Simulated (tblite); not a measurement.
**GFN1-xTB run of GeCNCl2OF (SMILES O=C=[N][Ge]([F])([Cl])[Cl])**

What is the solvation energy at fixed shape (ALPB, hexadecane) of GeCNCl2OF at GFN1-xTB? 

The calculation is run with tblite 0.8.0.

10 further runs of the same task are left out: 1 that didn't finish, 9 set aside as unsound or not needed.

### Step 1. Starting point

The species is GeCNCl2OF (7 atoms), meant as a singlet with charge 0. As SMILES, `O=C=[N][Ge]([F])([Cl])[Cl]`. Geometry: relaxed at PBE0-D4/def2-TZVP. This is one conformer, not always the lowest.

Bond lengths: O1–C2 1.158 Å, C2–N3 1.207 Å, N3–Ge4 1.793 Å, Ge4–F5 1.706 Å, Ge4–Cl6 2.108 Å, Ge4–Cl7 2.108 Å. Angles: O1–C2–N3 175.8°, C2–N3–Ge4 136.7°, N3–Ge4–F5 105.7°, N3–Ge4–Cl6 111.8°, N3–Ge4–Cl7 111.8°, F5–Ge4–Cl6 108.1°, F5–Ge4–Cl7 108.1°, Cl6–Ge4–Cl7 111.2°.

### Step 2. Energy and gradient at GFN1-xTB

Input file run.py:

```python
import json
import numpy as np
from tblite.interface import Calculator

symbols = ["O", "C", "N", "Ge", "F", "Cl", "Cl"]
numbers = np.array([8, 6, 7, 32, 9, 17, 17])
positions = np.array([  # bohr
    [-4.271537, 2.451542, 2.607822],
    [-3.021483, 1.150276, 1.370996],
    [-1.857790, -0.287805, 0.035527],
    [1.382524, -0.777622, -0.825054],
    [1.374020, -3.273951, -2.866148],
    [3.613534, -1.764815, 2.323796],
    [2.896572, 2.373874, -2.733489],
])

tb = Calculator("GFN1-xTB", numbers, positions, charge=0, uhf=0)
tb.set("verbosity", 0)
wfn = tb.singlepoint()

print(f"E(total): {wfn.get('energy') * 27.211386:.8f} eV")
eps = np.atleast_2d(wfn.get("orbital-energies")) * 27.211386
occ = np.atleast_2d(wfn.get("orbital-occupations"))
filled = occ.sum(axis=0) if eps.shape[0] == 1 else occ[0]
homo = np.nonzero(filled > 0.5)[0].max()
print(f"HOMO {eps[0, homo]:.4f} eV")
if homo + 1 < eps.shape[1]:
    print(f"LUMO {eps[0, homo + 1]:.4f} eV, gap {eps[0, homo + 1] - eps[0, homo]:.4f} eV")
mu = wfn.get("dipole") * 2.541746
print(f"dipole: {np.linalg.norm(mu):.4f} D, components " + " ".join(f"{c:.4f}" for c in mu))
q = wfn.get("charges")
g = wfn.get("gradient")
print("atom     charge      dE/dx        dE/dy        dE/dz   (Eh/bohr)")
for i, s in enumerate(symbols):
    print(f"{s:<2}{i + 1:<3} {q[i]:9.4f} {g[i, 0]:12.7f} {g[i, 1]:12.7f} {g[i, 2]:12.7f}")
print(f"gradient norm {np.linalg.norm(g):.6f} Eh/bohr")
out = {k: np.asarray(wfn.get(k)).tolist() for k in ("energy", "gradient", "charges", "dipole", "orbital-energies", "orbital-occupations")}
out.update(symbols=symbols, positions=(positions * 0.529177210903).tolist())
json.dump(out, open("results.json", "w"))
```

Command:

```console
$ python run.py
```

The program printed:

```text
E(total): -692.75119174 eV
HOMO -12.8313 eV
LUMO -7.2515 eV, gap 5.5798 eV
dipole: 1.4438 D, components 1.4255 0.2287 -0.0141
atom     charge      dE/dx        dE/dy        dE/dz   (Eh/bohr)
O 1     -0.4238    0.0037299   -0.0018220   -0.0020094
C 2      0.5599   -0.0175008    0.0171917    0.0164671
N 3     -0.3829    0.0214042   -0.0161137   -0.0161494
Ge4      0.6259   -0.0128698    0.0006767    0.0023486
F 5     -0.3108   -0.0003403   -0.0046370   -0.0037386
Cl6     -0.0342    0.0031731    0.0001617    0.0042179
Cl7     -0.0341    0.0024037    0.0045426   -0.0011362
gradient norm 0.046213 Eh/bohr
```

Wall time 0.12 s (1 thread of Arm Neoverse V2, shared host).

### Step 3. Energy and gradient at GFN1-xTB (ALPB hexadecane)

Input file run.py:

```python
"""GFN1-xTB energy and gradient with ASE"""
import json
import numpy as np
from ase import Atoms
from tblite.ase import TBLite
from ase.units import kJ, mol as mol_
from ase.units import Debye

molecule = Atoms(
    symbols=["O", "C", "N", "Ge", "F", "Cl", "Cl"],
    positions=[
        [-2.260400, 1.297300, 1.380000],
        [-1.598900, 0.608700, 0.725500],
        [-0.983100, -0.152300, 0.018800],
        [0.731600, -0.411500, -0.436600],
        [0.727100, -1.732500, -1.516700],
        [1.912200, -0.933900, 1.229700],
        [1.532800, 1.256200, -1.446500],
    ],
)
start = molecule.get_positions()

molecule.calc = TBLite(
    method="GFN1-xTB",
    multiplicity=1,
    solvation=("alpb", "hexadecane"),
    verbosity=0,
)
print(f"Energy: {molecule.get_potential_energy() / (kJ / mol_):.6f} kJ/mol")
print(f"Dipole: {np.linalg.norm(molecule.get_dipole_moment()) / Debye:.4f} D")
for a, q in zip(molecule, molecule.get_charges()):
    print(f"{a.symbol}{a.index + 1} {q:+.4f}")
print("Forces (eV/angstrom):")
for a, F in zip(molecule, molecule.get_forces()):
    print(f"{a.symbol:<2} {F[0]:11.6f} {F[1]:11.6f} {F[2]:11.6f}")
json.dump(dict(energy=molecule.get_potential_energy(), forces=molecule.get_forces().tolist(), dipole=molecule.get_dipole_moment().tolist(), charges=molecule.get_charges().tolist(),
               symbols=molecule.get_chemical_symbols(), start=start.tolist(), final=molecule.positions.tolist()), open("results.json", "w"))
```

Command:

```console
$ python run.py
```

The program printed:

```text
Energy: -66860.083655 kJ/mol
Dipole: 1.6054 D
O1 -0.4357
C2 +0.5658
N3 -0.3856
Ge4 +0.6262
F5 -0.3237
Cl6 -0.0236
Cl7 -0.0235
Forces (eV/angstrom):
O    -0.297739    0.183991    0.191404
C     1.020468   -1.006314   -0.963985
N    -1.181360    0.857478    0.865353
Ge    0.784475    0.065098   -0.053211
F    -0.009738    0.167979    0.137081
Cl   -0.179161   -0.014654   -0.232797
Cl   -0.136945   -0.253579    0.056156
```

Wall time 0.16 s (1 thread of Arm Neoverse V2, shared host).

### Step 4. Results

At GFN1-xTB:

| quantity | value |
| --- | --- |
| gas phase: total energy | -25.45814 Eh |
| gas phase: dipole moment | 1.44 D |
| gas phase: HOMO energy | -12.83 eV |
| gas phase: LUMO energy | -7.25 eV |
| gas phase: HOMO–LUMO gap | 5.58 eV |
| gas phase: largest force on an atom | 1.609 eV/Å |
| ALPB, hexadecane: total energy | -25.46566 Eh |
| ALPB, hexadecane: dipole moment | 1.61 D |
| ALPB, hexadecane: largest force on an atom | 1.727 eV/Å |
| energy change from gas to solvent at fixed shape | -0.205 eV |

**Reading.** The solvent model (ALPB, hexadecane) lowers the energy by 0.20 eV (−4.7 kcal/mol) at the same shape. The largest force (ALPB, hexadecane) is 1.73 eV/Å: the shape isn't a stationary point for this species at this level. The largest force (gas phase) is 1.61 eV/Å: the shape isn't a stationary point for this species at this level. Mulliken charges (ALPB, hexadecane) run from -0.44 on O1 to +0.63 on Ge4.
